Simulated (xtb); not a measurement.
**GFN0-xTB run of C2H6BNO (SMILES CCBN=O)**

Aim: the vertical singlet–triplet gap of C2H6BNO at GFN0-xTB, from 2 runs. 

Program for the calculation: xtb 6.7.1.

17 further runs of the same task are left out: 17 set aside as unsound or not needed.

## (1) The system as given

The species is C2H6BNO (11 atoms), meant as a singlet with charge 0. SMILES: `CCBN=O`. The shape is that of a GFN2-xTB optimisation. This is one conformer, not always the lowest.

Bond lengths: C1–C2 1.524 Å, C2–B3 1.628 Å, B3–N4 1.296 Å, N4–O5 1.197 Å, C1–H6 1.090 Å, C1–H7 1.088 Å, C1–H8 1.088 Å, C2–H9 1.090 Å, C2–H10 1.089 Å, B3–H11 1.162 Å. Some angles: C1–C2–B3 111.0°, C2–B3–N4 115.9°, B3–N4–O5 174.5°, C1–C2–H9 109.9°, C1–C2–H10 109.4°, B3–C2–H9 107.6°, B3–C2–H10 111.1°, C2–C1–H6 110.1°, C2–C1–H7 111.0°, C2–C1–H8 110.8°.

## (2) Energy and gradient at GFN0-xTB

The input, xtb.inp:

```
$chrg 0
$spin 0
$end
```

The input, input.xyz:

```xyz
11
start
C     -0.779830    -0.278600     1.177830
C      0.369930     0.384620     0.429810
B      0.664480    -0.376140    -0.979370
N      0.373570     0.289570    -2.052910
O      0.081330     0.993830    -2.975510
H     -0.944520     0.223340     2.130950
H     -0.565180    -1.326640     1.374170
H     -1.700240    -0.220370     0.601250
H      1.279430     0.334440     1.028720
H      0.137350     1.435860     0.266510
H      1.083690    -1.459900    -1.001450
```

Run with:

```sh
$ xtb input.xyz --gfn 0 --input xtb.inp --grad -P 1 | tee input.out
```

The log of the run (excerpt; [...] marks lines left out):

```text
* xtb version 6.7.1
[...]
          :  # basis functions                  32          :
[...]
          :  # electrons                        28          :
[...]
 Zeroth order Hamiltonian       ...        0 min,  0.000 sec ( 11.236%)
[...]
         ::                     SUMMARY                     ::
         :::::::::::::::::::::::::::::::::::::::::::::::::::::
         :: total energy             -15.069685541771 Eh    ::
         :: gradient norm              0.085224031129 Eh/a0 ::
         :: HOMO-LUMO gap              1.025803605818 eV    ::
         ::.................................................::
         :: H0 energy                -15.192724537389 Eh    ::
         :: repulsion energy           0.199695999295 Eh    ::
         :: electrostat energy        -0.042334839395 Eh    ::
         :: -> Gsolv                   0.000000000000 Eh    ::
         ::    -> Gsasa                0.000000000000 Eh    ::
         ::    -> Gshift               0.000000000000 Eh    ::
         :: dispersion energy         -0.002358444643 Eh    ::
         :: short-range corr.         -0.031963719638 Eh    ::
         :: add. restraining           0.000000000000 Eh    ::
         :: total charge               0.000000000000 e     ::
         :::::::::::::::::::::::::::::::::::::::::::::::::::::
[...]
        14        2.0000           -0.3574400              -9.7264 (HOMO)
        15                         -0.3197424              -8.7006 (LUMO)
[...]
     #   Z          covCN         q      C6AA      α(0)
     1   6 C        3.751    -0.400    32.730     8.257
     2   6 C        3.717    -0.063    24.411     7.141
     3   5 B        2.675     0.074    34.739     9.647
     4   7 N        1.765    -0.305    28.528     7.937
     5   8 O        0.923    -0.142    17.074     5.545
     6   1 H        0.925     0.151     1.387     1.841
     7   1 H        0.925     0.155     1.356     1.821
     8   1 H        0.925     0.178     1.215     1.724
     9   1 H        0.925     0.094     1.838     2.120
    10   1 H        0.925     0.139     1.470     1.896
    11   1 H        0.941     0.119     1.622     1.991
[...]
     #   Z sym  total        # sym  WBO       # sym  WBO       # sym  WBO
 ---------------------------------------------------------------------------
     1   6 C    3.979 --     2 C    1.023     7 H    0.981     8 H    0.981
                             6 H    0.980
     2   6 C    3.943 --     1 C    1.023    10 H    0.980     9 H    0.976
                             3 B    0.868
     3   5 B    3.450 --     4 N    1.453    11 H    0.886     2 C    0.868
                             5 O    0.226
     4   7 N    3.386 --     5 O    1.879     3 B    1.453
     5   8 O    2.230 --     4 N    1.879     3 B    0.226
     6   1 H    0.984 --     1 C    0.980
     7   1 H    0.983 --     1 C    0.981
     8   1 H    0.986 --     1 C    0.981
     9   1 H    0.990 --     2 C    0.976
    10   1 H    0.986 --     2 C    0.980
[...]
          | TOTAL ENERGY              -15.069685541771 Eh   |
          | GRADIENT NORM               0.085224031129 Eh/α |
          | HOMO-LUMO GAP               1.025803605818 eV   |
           -------------------------------------------------
[...]
```

Standard error:

```text
normal termination of xtb
```

It took 0.043 s on 1 thread of Intel Xeon Platinum 8375C at 2.90GHz (Ice Lake), shared host.

## (3) The triplet

The input, .CHRG:

```
0
```

The input, .UHF:

```
2
```

The input, mol.xyz:

```xyz
11

C     -0.779830    -0.278600     1.177830
C      0.369930     0.384620     0.429810
B      0.664480    -0.376140    -0.979370
N      0.373570     0.289570    -2.052910
O      0.081330     0.993830    -2.975510
H     -0.944520     0.223340     2.130950
H     -0.565180    -1.326640     1.374170
H     -1.700240    -0.220370     0.601250
H      1.279430     0.334440     1.028720
H      0.137350     1.435860     0.266510
H      1.083690    -1.459900    -1.001450
```

Run with:

```sh
$ xtb mol.xyz --json --gfn0 --grad -P 1 > run.log
```

The log of the run (excerpt; [...] marks lines left out):

```text
* xtb version 6.7.1
[...]
          :  # basis functions                  32          :
[...]
          :  # electrons                        28          :
[...]
 Zeroth order Hamiltonian       ...        0 min,  0.000 sec ( 12.544%)
[...]
         ::                     SUMMARY                     ::
         :::::::::::::::::::::::::::::::::::::::::::::::::::::
         :: total energy             -15.031987952905 Eh    ::
         :: gradient norm              0.089484612380 Eh/a0 ::
         :: HOMO-LUMO gap              3.562814531206 eV    ::
         ::.................................................::
         :: H0 energy                -15.155026948524 Eh    ::
         :: repulsion energy           0.199695999295 Eh    ::
         :: electrostat energy        -0.042334839395 Eh    ::
         :: -> Gsolv                   0.000000000000 Eh    ::
         ::    -> Gsasa                0.000000000000 Eh    ::
         ::    -> Gshift               0.000000000000 Eh    ::
         :: dispersion energy         -0.002358444643 Eh    ::
         :: short-range corr.         -0.031963719638 Eh    ::
         :: add. restraining           0.000000000000 Eh    ::
         :: total charge               0.000000000000 e     ::
         :::::::::::::::::::::::::::::::::::::::::::::::::::::
[...]
        15        1.0000           -0.3197424              -8.7006 (HOMO)
        16                         -0.1888114              -5.1378 (LUMO)
[...]
     #   Z          covCN         q      C6AA      α(0)
     1   6 C        3.751    -0.400    32.730     8.257
     2   6 C        3.717    -0.063    24.411     7.141
     3   5 B        2.675     0.074    34.739     9.647
     4   7 N        1.765    -0.305    28.528     7.937
     5   8 O        0.923    -0.142    17.074     5.545
     6   1 H        0.925     0.151     1.387     1.841
     7   1 H        0.925     0.155     1.356     1.821
     8   1 H        0.925     0.178     1.215     1.724
     9   1 H        0.925     0.094     1.838     2.120
    10   1 H        0.925     0.139     1.470     1.896
    11   1 H        0.941     0.119     1.622     1.991
[...]
          | TOTAL ENERGY              -15.031987952905 Eh   |
          | GRADIENT NORM               0.089484612380 Eh/α |
          | HOMO-LUMO GAP               3.562814531206 eV   |
           -------------------------------------------------
[...]
```

Standard error:

```text
normal termination of xtb
```

Run time: 0.055 s. Hardware: 1 thread of Intel Xeon Platinum 8375C at 2.90GHz (Ice Lake), shared host.

## (4) Results

At GFN0-xTB:

```
                                        quantity         value
                           singlet: total energy  -15.06969 Eh
                          singlet: dipole moment        1.53 D
                            singlet: HOMO energy      -9.73 eV
                            singlet: LUMO energy      -8.70 eV
                          singlet: HOMO–LUMO gap       1.03 eV
                      singlet: dispersion energy  -6.19 kJ/mol
               singlet: largest force on an atom    3.089 eV/Å
         singlet: mean polarisability (D4 model)    49.9 bohr³
                           triplet: total energy  -15.03199 Eh
                          triplet: dipole moment        1.16 D
            triplet: HOMO energy (partly filled)      -8.70 eV
                            triplet: LUMO energy      -5.14 eV
                      triplet: dispersion energy  -6.19 kJ/mol
               triplet: largest force on an atom    3.333 eV/Å
         triplet: mean polarisability (D4 model)    49.9 bohr³
vertical energy of the triplet above the singlet      1.026 eV
```

**Reading.** The method runs without spin polarisation, so open shells lack the exchange term that lowers high spin: such gaps come out too high and can have the wrong sign. The largest force (singlet) is 3.09 eV/Å: the shape isn't a stationary point for this species at this level. At this shape the triplet lies 1.03 eV (24 kcal/mol) above the singlet.
